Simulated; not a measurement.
# Sn2Ir: a trial structure relaxed, part 3 of 3

The task: take a trial cell of Sn2Ir to zero force and stress.

DFT PBE, scalar-relativistic, plane waves, PAW.

### 4 Spin check on a coarse mesh

input.yaml reads:

```yaml
crystal:
  lattice:
    - [4.4042617216, 0.0, 0.0]
    - [0.0, 4.4042617216, 0.0]
    - [0.0, 0.0, 3.5254874844]
  atoms:
    - { symbol: Sn, position: [0.0, 0.5, 0.0] }
    - { symbol: Sn, position: [0.5, 0.0, 0.0] }
    - { symbol: Ir, position: [0.0, 0.0, 0.5], spin: 1.0 }
basis:
  ecutwfc: 420
kpoints:
  mp_grid: { grid: [4, 4, 6] }
hamiltonian:
  xc: pbe
scf:
  occupations: { method: gaussian, width: 0.1 }
  lower_state_search: "off"
output:
  forces: true
  stress: true
  eigenvalues: true
  populations: true
magnetization:
  spin_polarized: true
```

The run is started by

```bash
> dft run input.yaml --threads 1 --pin off --max-ram 2560MiB --backend cpu --events-out ev --progress --plain --runs-dir out
```

Output, cut to the lines that bear on the results:

```text
[...]
SCF converged after 15 iterations
Magnetization: -0.0000 μB (22.5000 up, 22.5000 down)
Absolute magnetization: 0.0000 μB (∫|ρ↑−ρ↓|, with the PAW one-centre terms)
Spin contamination: 0.0000 ħ² per cell (⟨S²⟩ above its minimum at these occupations)
[...]
--- Stress (GPa, compression-positive) ---
       -0.395074       0.000000       0.000000
        0.000000      -0.395074       0.000000
        0.000000       0.000000       0.977151
  P = ⅓ Tr σ = 0.0623 GPa (0.623 kbar)
--- Band table (eV; the first three rows and the last of 48) ---
[...]
--- Löwdin populations: 3 sites ---
  site symbol       q [e]    m [muB]
     0     Sn     13.9227    -0.0000
     1     Sn     13.9227    -0.0000
     2     Ir     16.9680     0.0000
  spilling = 0.004144 (of n_electrons = 45.000000)
```

It took 4.5 s on 1 thread of Intel Xeon 6975P-C (Granite Rapids), shared host; peak memory 0.43 GiB.

By site:

```
atom  Löwdin electrons
 Sn1             13.92
 Sn2             13.92
 Ir3             16.97
```

The Löwdin counts miss 0.19 of the 45 electrons, which the atomic orbitals do not span, so they are no charges.

The same cell is solved with trial moments on Ir. The largest site moment that stays is 0.00 μB and the cell's total 0.00 μB. The workflow keeps spin only above 0.25 μB on a site, so the next run goes without spin.

### 5 Relaxation on the finer mesh

The end of the coarse run is made exact in the group found at a tolerance of 0.06 Å and reduced to its primitive cell.

input.yaml reads:

```yaml
crystal:
  lattice:
    - [4.4042617216, 0.0, 0.0]
    - [0.0, 4.4042617216, 0.0]
    - [0.0, 0.0, 3.5254874844]
  atoms:
    - { symbol: Sn, position: [0.0, 0.5, 0.0] }
    - { symbol: Sn, position: [0.5, 0.0, 0.0] }
    - { symbol: Ir, position: [0.0, 0.0, 0.5] }
basis:
  ecutwfc: 420
kpoints:
  mp_grid: { grid: [10, 10, 14] }
hamiltonian:
  xc: pbe
scf:
  occupations: { method: gaussian, width: 0.1 }
output:
  forces: true
  stress: true
  eigenvalues: true
relax:
  adjacent_minimum: "off"
  f_tol: 0.01
  max_steps: 80
  cell: { stress_tol: 0.05 }
```

The run is started by

```bash
> dft run input.yaml --threads 1 --pin off --max-ram 2560MiB --backend cpu --events-out ev --progress --plain --runs-dir out
```

Output:

```text
Warning: RAYON_NUM_THREADS=1 ignored (pool sized by the plan → 1); use --threads N
[... 9 set-up lines as earlier in the session ...]
Crystal: 3 atoms, lattice volume = 68.386 Å³
Basis set: ecut = 420 eV, 1347 PW (Γ), exchange–correlation on 60×60×48 points (8 copies of the dense FFT grid, shifted against one another)
Bands: 27, of which v1, the nominal top of the filled ones, is band 23 counted from 1 (22 counted from 0)
[... 1 set-up line as earlier in the session ...]
Space group: P4/mmm (ITA 123), of the structure as read, at distance tolerance 4.1e-5 Å
k-points: 168 of 1400
[... 8 set-up lines as earlier in the session ...]
SCF iter   1: F=—  HF=-23983.348888 eV  |F-HF|=—  |Δ(HF+E_count)|=         —  Δρ=3.08e-3  dr2=1.01e-2  ethr=1.77e-3  ⟨swp⟩=6.0  Hψ=19317  notcnv=0
preconditioner: auto → LDOS  [metal: Δε(μ)=0.045 eV  Ē_g=16.392 eV  σ=0.100 eV  W_gap=0.24  n_scr=18 (ndim 8)  ℏωp=27.3 eV  f_vac=0.027  D(μ)=1.35/eV (n_scr^D=6)  β→1.0]
SCF iter   2: F=—  HF=-23983.348811 eV  |F-HF|=—  |Δ(HF+E_count)|=   7.76e-5  Δρ=1.65e-3  dr2=2.14e-3  ethr=2.26e-5  ⟨swp⟩=2.0  Hψ=7427  notcnv=0
SCF iter   3: F=—  HF=-23983.348269 eV  |F-HF|=—  |Δ(HF+E_count)|=   5.41e-4  Δρ=3.09e-4  dr2=7.91e-5  ethr=4.76e-6  ⟨swp⟩=2.0  Hψ=8096  notcnv=0  defer=3
SCF iter   4: F=—  HF=-23983.348251 eV  |F-HF|=—  |Δ(HF+E_count)|=   1.82e-5  Δρ=7.23e-5  dr2=4.30e-6  ethr=1.76e-7  ⟨swp⟩=2.3  Hψ=6580  notcnv=0  defer=3
SCF iter   5: F=—  HF=-23983.348252 eV  |F-HF|=—  |Δ(HF+E_count)|=   9.98e-7  Δρ=3.67e-5  dr2=1.06e-6  ethr=9.56e-9  ⟨swp⟩=2.0  Hψ=8156  notcnv=0  defer=3
SCF iter   6: F=-23983.348252 eV  HF=-23983.348252 eV  |F-HF|=1.89e-8  |Δ(HF+E_count)|=   1.24e-7  Δρ=5.88e-6  dr2=1.57e-8  ethr=2.22e-10  ⟨swp⟩=5.3  Hψ=21234  notcnv=0
SCF 1 converged in 6 iterations: F = -23983.348252 eV  dr2 = 1.57e-8
relax step   1: F+E_penalty+E_count = -23983.34825192 eV  Δ(F+E_penalty+E_count) = +0.000e0 eV  max|allowed force component| = 2.538e-29 eV/Å  Δτ_max = 0.0000 Å  P = +0.087 GPa  Ω = 68.386 Å³  (6 SCF iters, dr2 threshold 1.00e-7 eV, accepted)
Crystal: 3 atoms, lattice volume = 68.554 Å³
[... 2 set-up lines as earlier in the session ...]
iter 1 solved again at ethr=2.71e-6 eV; its pass at ethr=3.10e-3 eV (dr2=1.22e-3 eV) is discarded
SCF iter   1: F=—  HF=-23983.356579 eV  |F-HF|=—  |Δ(HF+E_count)|=         —  Δρ=2.13e-3  dr2=1.10e-3  ethr=2.71e-6  ⟨swp⟩=2.4  Hψ=27535  notcnv=0
preconditioner: auto → LDOS  [metal: Δε(μ)=0.015 eV  Ē_g=16.368 eV  σ=0.100 eV  W_gap=0.09  n_scr=18 (ndim 8)  ℏωp=27.3 eV  f_vac=0.028  D(μ)=1.69/eV (n_scr^D=10)  β→1.0]
SCF iter   2: F=—  HF=-23983.356647 eV  |F-HF|=—  |Δ(HF+E_count)|=   6.83e-5  Δρ=5.58e-4  dr2=1.59e-4  ethr=2.44e-6  ⟨swp⟩=2.0  Hψ=8132  notcnv=0
SCF iter   3: F=—  HF=-23983.356579 eV  |F-HF|=—  |Δ(HF+E_count)|=   6.79e-5  Δρ=1.63e-4  dr2=1.68e-5  ethr=3.53e-7  ⟨swp⟩=2.0  Hψ=8313  notcnv=0
SCF iter   4: F=—  HF=-23983.356576 eV  |F-HF|=—  |Δ(HF+E_count)|=   3.10e-6  Δρ=3.76e-5  dr2=1.10e-6  ethr=3.73e-8  ⟨swp⟩=2.1  Hψ=5948  notcnv=0
SCF iter   5: F=-23983.356576 eV  HF=-23983.356577 eV  |F-HF|=7.57e-8  |Δ(HF+E_count)|=   1.70e-7  Δρ=1.20e-5  dr2=1.22e-7  ethr=6.67e-10  ⟨swp⟩=6.1  Hψ=18337  notcnv=0
SCF 2 converged in 5 iterations: F = -23983.356576 eV  dr2 = 1.22e-7
relax step   2: F+E_penalty+E_count = -23983.35657644 eV  Δ(F+E_penalty+E_count) = -8.325e-3 eV  max|allowed force component| = 3.129e-29 eV/Å  Δτ_max = 0.0000 Å  P = -0.084 GPa  Ω = 68.554 Å³  energy of the carried Pulay correction = -6.912e-5 eV  (5 SCF iters, dr2 threshold 3.00e-7 eV, accepted)
Crystal: 3 atoms, lattice volume = 68.415 Å³
iter 1 solved again at ethr=2.19e-8 eV; its pass at ethr=3.10e-3 eV (dr2=9.85e-6 eV) is discarded
SCF iter   1: F=—  HF=-23983.356651 eV  |F-HF|=—  |Δ(HF+E_count)|=         —  Δρ=9.15e-5  dr2=9.46e-6  ethr=2.19e-8  ⟨swp⟩=3.0  Hψ=23650  notcnv=0
preconditioner: auto → LDOS  [metal: Δε(μ)=0.012 eV  Ē_g=16.376 eV  σ=0.100 eV  W_gap=0.07  n_scr=18 (ndim 8)  ℏωp=27.3 eV  f_vac=0.027  D(μ)=1.67/eV (n_scr^D=10)  β→1.0]
SCF iter   2: F=—  HF=-23983.356626 eV  |F-HF|=—  |Δ(HF+E_count)|=   2.46e-5  Δρ=1.70e-5  dr2=1.20e-7  ethr=2.10e-8  ⟨swp⟩=2.0  Hψ=5534  notcnv=0
SCF iter   3: F=—  HF=-23983.356626 eV  |F-HF|=—  |Δ(HF+E_count)|=   3.02e-8  Δρ=6.94e-6  dr2=4.51e-8  ethr=5.00e-11  ⟨swp⟩=6.2  Hψ=19559  notcnv=0
SCF iter   4: F=-23983.356626 eV  HF=-23983.356626 eV  |F-HF|=1.73e-9  |Δ(HF+E_count)|=   8.01e-9  Δρ=1.76e-6  dr2=2.69e-9  ethr=5.00e-11  ⟨swp⟩=5.0  Hψ=14964  notcnv=0
SCF 3 converged in 4 iterations: F = -23983.356626 eV  dr2 = 2.69e-9
relax step   3: F+E_penalty+E_count = -23983.35662644 eV  Δ(F+E_penalty+E_count) = -5.000e-5 eV  max|allowed force component| = 4.207e-30 eV/Å  Δτ_max = 0.0000 Å  P = +0.111 GPa  Ω = 68.415 Å³  energy of the carried Pulay correction = -1.064e-5 eV  (4 SCF iters, dr2 threshold 2.25e-8 eV, rejected (line search))
Crystal: 3 atoms, lattice volume = 68.500 Å³
iter 1 solved again at ethr=6.80e-9 eV; its pass at ethr=3.10e-3 eV (dr2=3.06e-6 eV) is discarded
SCF iter   1: F=—  HF=-23983.356642 eV  |F-HF|=—  |Δ(HF+E_count)|=         —  Δρ=4.92e-5  dr2=3.06e-6  ethr=6.80e-9  ⟨swp⟩=3.0  Hψ=23576  notcnv=0
preconditioner: auto → LDOS  [metal: Δε(μ)=0.011 eV  Ē_g=16.371 eV  σ=0.100 eV  W_gap=0.06  n_scr=18 (ndim 8)  ℏωp=27.3 eV  f_vac=0.027  D(μ)=1.68/eV (n_scr^D=10)  β→1.0]
SCF iter   2: F=—  HF=-23983.356618 eV  |F-HF|=—  |Δ(HF+E_count)|=   2.38e-5  Δρ=9.67e-6  dr2=3.11e-8  ethr=6.80e-9  ⟨swp⟩=2.1  Hψ=5585  notcnv=0
SCF iter   3: F=—  HF=-23983.356618 eV  |F-HF|=—  |Δ(HF+E_count)|=   1.07e-8  Δρ=3.42e-6  dr2=6.15e-9  ethr=6.90e-11  ⟨swp⟩=2.0  Hψ=8328  notcnv=0
SCF iter   4: F=—  HF=-23983.356618 eV  |F-HF|=—  |Δ(HF+E_count)|=   2.95e-9  Δρ=9.23e-7  dr2=5.86e-10  ethr=1.37e-11  ⟨swp⟩=2.0  Hψ=8157  notcnv=0
SCF iter   5: F=—  HF=-23983.356618 eV  |F-HF|=—  |Δ(HF+E_count)|=  7.28e-11  Δρ=1.84e-7  dr2=3.02e-11  ethr=1.30e-12  ⟨swp⟩=2.0  Hψ=7608  notcnv=0
SCF iter   6: F=-23983.356618 eV  HF=-23983.356618 eV  |F-HF|=3.64e-12  |Δ(HF+E_count)|=  2.18e-11  Δρ=7.16e-8  dr2=4.30e-12  ethr=1.00e-12  ⟨swp⟩=6.1  Hψ=19312  notcnv=0
SCF 4 converged in 6 iterations: F = -23983.356618 eV  dr2 = 4.30e-12
relax step   4: F+E_penalty+E_count = -23983.35661777 eV  Δ(F+E_penalty+E_count) = -4.133e-5 eV  max|allowed force component| = 4.635e-29 eV/Å  Δτ_max = 0.0000 Å  P = -0.009 GPa  Ω = 68.500 Å³  energy of the carried Pulay correction = -4.631e-5 eV  (6 SCF iters, accepted)
Initial wavefunctions: pseudopotential atomic-orbital guess (no wavefunctions were taken with the density)
iter 1 solved again at ethr=2.11e-8 eV; its pass at ethr=3.10e-3 eV (dr2=9.50e-6 eV) is discarded
SCF iter   1: F=—  HF=-23983.356686 eV  |F-HF|=—  |Δ(HF+E_count)|=         —  Δρ=8.88e-5  dr2=2.72e-7  ethr=2.11e-8  ⟨swp⟩=3.9  Hψ=33520  notcnv=0
SCF iter   2: F=—  HF=-23983.356708 eV  |F-HF|=—  |Δ(HF+E_count)|=   2.19e-5  Δρ=8.58e-6  dr2=2.13e-8  ethr=6.03e-10  ⟨swp⟩=2.0  Hψ=8323  notcnv=0
SCF iter   3: F=—  HF=-23983.356708 eV  |F-HF|=—  |Δ(HF+E_count)|=   9.55e-9  Δρ=2.51e-6  dr2=2.86e-9  ethr=4.73e-11  ⟨swp⟩=2.0  Hψ=8320  notcnv=0
SCF iter   4: F=—  HF=-23983.356708 eV  |F-HF|=—  |Δ(HF+E_count)|=  9.79e-10  Δρ=3.63e-7  dr2=4.04e-11  ethr=6.35e-12  ⟨swp⟩=2.0  Hψ=8135  notcnv=0
SCF iter   5: F=-23983.356708 eV  HF=-23983.356708 eV  |F-HF|=0.00e0  |Δ(HF+E_count)|=  6.55e-11  Δρ=6.96e-8  dr2=3.53e-12  ethr=1.00e-12  ⟨swp⟩=6.6  Hψ=19725  notcnv=0
SCF 5 converged in 5 iterations: F = -23983.356708 eV  dr2 = 3.53e-12
relax step   5: F+E_penalty+E_count = -23983.35670766 eV  Δ(F+E_penalty+E_count) = -8.989e-5 eV  max|allowed force component| = 4.391e-29 eV/Å  Δτ_max = 0.0000 Å  P = -0.008 GPa  Ω = 68.500 Å³  stress off target by 1.09e-2 GPa  SCF on the basis re-selected at this cell (its energy is not comparable with the rows above)  (5 SCF iters)
basis re-selected at this cell: Δ(F+E_penalty+E_count) = -8.989e-5 eV, ΔP = +0.000 GPa vs the last step (what re-selecting the basis moved, of the pressure what is left beyond the Pulay correction that the steps carried, after the strain that the cell walked since its last selection, with what the two solves' SCF thresholds leave and, on support functions, any second-order correction that the steps lacked; it is no measure of the basis error at this ecutwfc). This SCF's stress stands 1.09e-2 GPa from its target on what of the cell is left free (relax.cell.stress_tol is 5.00e-2 GPa) and its largest allowed force component is 4.39e-29 eV/Å (relax.f_tol is 1.00e-2 eV/Å): within both
SCF converged after 5 iterations
Free energy (F): -23983.356708 eV
Harris-Foulkes:  -23983.356708 eV  (|F-HF|=0.00e0)
Internal energy: -23983.348323 eV  (E = F + TS)
E sigma→0 (E₀):  -23983.352515 eV
Entropy (-TS):   -0.008385 eV (-2.795 meV/atom)
Fermi energy:    13.736309 eV
--- Per-component energies (eV) ---
  E_band       = -355.611312
  E_kinetic    = 999.829212
  E_local      = -3549.191564  (includes V_loc(G=0)·N_el)
  E_nonlocal   = 10.874530
  E_hartree    = 1812.079068
  E_xc         = -1032.047413
  E_vxc        = -491.179416  (∫ρ·V_xc dr)
  E_paw        = -17500.997766  (= ΣΔE_a)
  E_vpaw       = -950.102243  (= ΣTr[D̂ρ^β])
  E_aug_tail   = 0.000061  (compensation charges beyond the density's cutoff)
  E_ewald      = -4723.894450
  E_smearing   = -0.008385  (= −TS)
  E_closure    = -0.000000  (closes the sum)
  Σ components = -23983.356708   (vs F -23983.356708, Δ=0.00e0)
--- Forces (eV/Å), atoms counted from 1 ---
  atom   1  Sn    -0.00000000     0.00000000     0.00000000
  atom   2  Sn     0.00000000     0.00000000    -0.00000000
  atom   3  Ir     0.00000000     0.00000000     0.00000000
  max |Σ_I F_I| component: 7.18e-29 eV/Å
--- Stress (GPa, compression-positive) ---
       -0.010864       0.000000       0.000000
        0.000000      -0.010864       0.000000
        0.000000       0.000000      -0.003640
  P = ⅓ Tr σ = -0.0085 GPa (-0.085 kbar)
--- Band table (eV; the first three rows and the last of 168) ---
  k-point 0: bands = ["-77.7748", "-34.7239", "-34.7212", "-34.7212", "-8.1447", "-8.0797", "-8.0002", "-7.9320", "-7.9320", "-7.9202", "-7.8429", "-7.8429", "-7.8076", "-7.7303", "2.3767", "7.3625", "10.3969", "10.9118", "10.9118", "11.7046", "11.9416", "11.9416", "14.7038", "15.5259", "15.5658", "17.9482", "17.9482"]
  k-point 1: bands = ["-77.7748", "-34.7254", "-34.7211", "-34.7211", "-8.1442", "-8.0772", "-7.9958", "-7.9336", "-7.9336", "-7.9160", "-7.8440", "-7.8440", "-7.8053", "-7.7302", "2.4469", "7.4199", "10.4331", "10.6762", "10.6762", "11.7110", "12.2208", "12.2208", "14.5417", "14.5912", "16.2076", "18.0502", "18.0502"]
  k-point 2: bands = ["-77.7747", "-34.7297", "-34.7209", "-34.7209", "-8.1429", "-8.0707", "-7.9830", "-7.9380", "-7.9380", "-7.9050", "-7.8470", "-7.8470", "-7.7979", "-7.7300", "2.6557", "7.5919", "10.2631", "10.2631", "10.4896", "11.7289", "12.7694", "12.7694", "13.4245", "14.2485", "16.5743", "18.3391", "18.3391"]
  k-point 167: bands = ["-77.7742", "-34.7534", "-34.7194", "-34.7194", "-8.0198", "-8.0198", "-7.9974", "-7.9816", "-7.9414", "-7.9414", "-7.8836", "-7.8589", "-7.7413", "-7.7413", "6.4777", "6.4777", "9.6805", "10.7866", "11.0744", "11.0744", "11.2836", "11.8913", "11.9877", "13.7501", "14.1454", "14.1454", "17.8818"]
--- Relaxed structure (4 steps of the walk, 3 accepted, 1 SCFs on fresh bases) ---
  F+E_penalty+E_count = -23983.35670766 eV   max|allowed force component| = 4.391e-29 eV/Å   (the final SCF, on the basis selected at the relaxed cell)
  cell:  # Å, volume = 68.4998 Å³
    - [4.456374770049602, -1.2963983914968258e-35, 0.0]
    - [-1.2963983914968258e-35, 4.456374770049602, 0.0]
    - [0.0, 0.0, 3.4492577224966836]
  atoms:
    - { symbol: Sn, position: [1.3665077119047263e-35, 0.5, 0.0] }
    - { symbol: Sn, position: [0.5, 9.110162620737976e-37, 0.0] }
    - { symbol: Ir, position: [-1.5714863708713308e-35, -1.8220325241475958e-36, 0.5000000000000001] }
```

It took 47 s on 1 thread of Intel Xeon 6975P-C (Granite Rapids), shared host; peak memory 0.58 GiB.

Step by step:

| step | E - E(step 1) (eV/cell) | largest force component (eV/Å) | pressure (GPa) | volume (Å³) |
| --- | --- | --- | --- | --- |
| 1 | 0.0000 | 0.0000 | 0.09 | 68.39 |
| 2 | -0.0083 | 0.0000 | -0.08 | 68.55 |
| 3 | -0.0084 | 0.0000 | 0.11 | 68.42 |
| 4 | -0.0084 | 0.0000 | -0.01 | 68.50 |
| 5 | -0.0085 | 0.0000 | -0.01 | 68.50 |

Step 1 is the start. Step 5 repeats the geometry before it on a plane-wave basis chosen anew for that cell, so its energy need not be comparable with the rows above. Step 3 was tried and not accepted.

|  | before | after | change |
| --- | --- | --- | --- |
| a (Å) | 4.404 | 4.456 | +1.2 % |
| b (Å) | 4.404 | 4.456 | +1.2 % |
| c (Å) | 3.525 | 3.449 | -2.2 % |
| volume (Å³/atom) | 22.80 | 22.83 | +0.2 % |
| shortest distance (Å) | 2.821 | 2.818 | -0.1 % |
| space group (0.01 Å) | P4/mmm | P4/mmm | same |

The run keeps the 16 symmetry operations of the start, so it could not have lowered the symmetry.

### 6 Changed: occupations.method cold, occupations.width 0.005

input.yaml: that of step 5 with these lines changed.

```diff
@@ -16,7 +16,7 @@
 scf:
-  occupations: { method: gaussian, width: 0.1 }
+  occupations: { method: cold, width: 0.005 }
 output:
   forces: true
+  eigenvalues: true
   stress: true
-  eigenvalues: true
 relax:
```

The run is started by

```bash
> dft run input.yaml --threads 1 --pin off --max-ram 2560MiB --backend cpu --events-out ev --progress --plain --runs-dir out
```

Output, cut to the lines that bear on the results:

```text
Warning: RAYON_NUM_THREADS=1 ignored (pool sized by the plan → 1); use --threads N
[...]
[... 4 set-up lines as earlier in the session ...]
[...]
Crystal: 3 atoms, lattice volume = 68.386 Å³
[...]
  F+E_penalty+E_count = -23983.35250578 eV   max|allowed force component| = 4.207e-30 eV/Å   (the final SCF, on the basis selected at the relaxed cell)
  cell:  # Å, volume = 68.5157 Å³
    - [4.451511599237434, 4.1484748527898425e-34, 0.0]
    - [4.1484748527898425e-34, 4.451511599237434, 0.0]
    - [0.0, 0.0, 3.457601376604471]
  atoms:
    - { symbol: Sn, position: [1.0476687013848667e-35, 0.5, 0.0] }
    - { symbol: Sn, position: [0.5, 8.896643184314335e-38, 0.0] }
    - { symbol: Ir, position: [-1.7622470819490028e-35, -1.3522897640157938e-37, 0.5] }
```

Wall time 44 s (1 thread of Intel Xeon 6975P-C (Granite Rapids), shared host); peak memory 0.58 GiB.

```
    run     ending       energy change  pressure (GPa)  gap (eV)  force (eV/Å)  cycles  time
 step 5  converged                   0             0.0      0.00          0.00       -  47 s
variant  converged  0.0 meV/atom (σ→0)             0.0      0.00          0.00      31  44 s
```

Changing the smearing hardly moves the energy: 0.0 meV/atom.

### 7 What came out

What follows sums up all 3 parts. Changes of volume or cell count from the first structure of part 1.

| quantity | value |
| --- | --- |
| symmetry at the end (tolerance 0.05 Å) | space group P4/mmm (No. 123) |
| conventional cell | a = 4.456 Å, b = 4.456 Å, c = 3.449 Å, α = 90.00°, β = 90.00°, γ = 90.00° |
| volume | 22.83 Å³/atom |
| energy over the elements, grey Sn | +0.13 eV/atom |
| gap on the mesh | none (metal) |

**Reading.** The space group P4/mmm (No. 123) is kept, and the volume per atom shrinks by 18.7 % from the first guess. With a positive formation energy it can't be a ground state. No finished test with a distortion of lower symmetry is shown, so the end may be a saddle point. Spin-orbit coupling is left out for Ir. Other magnetic orders were not searched.
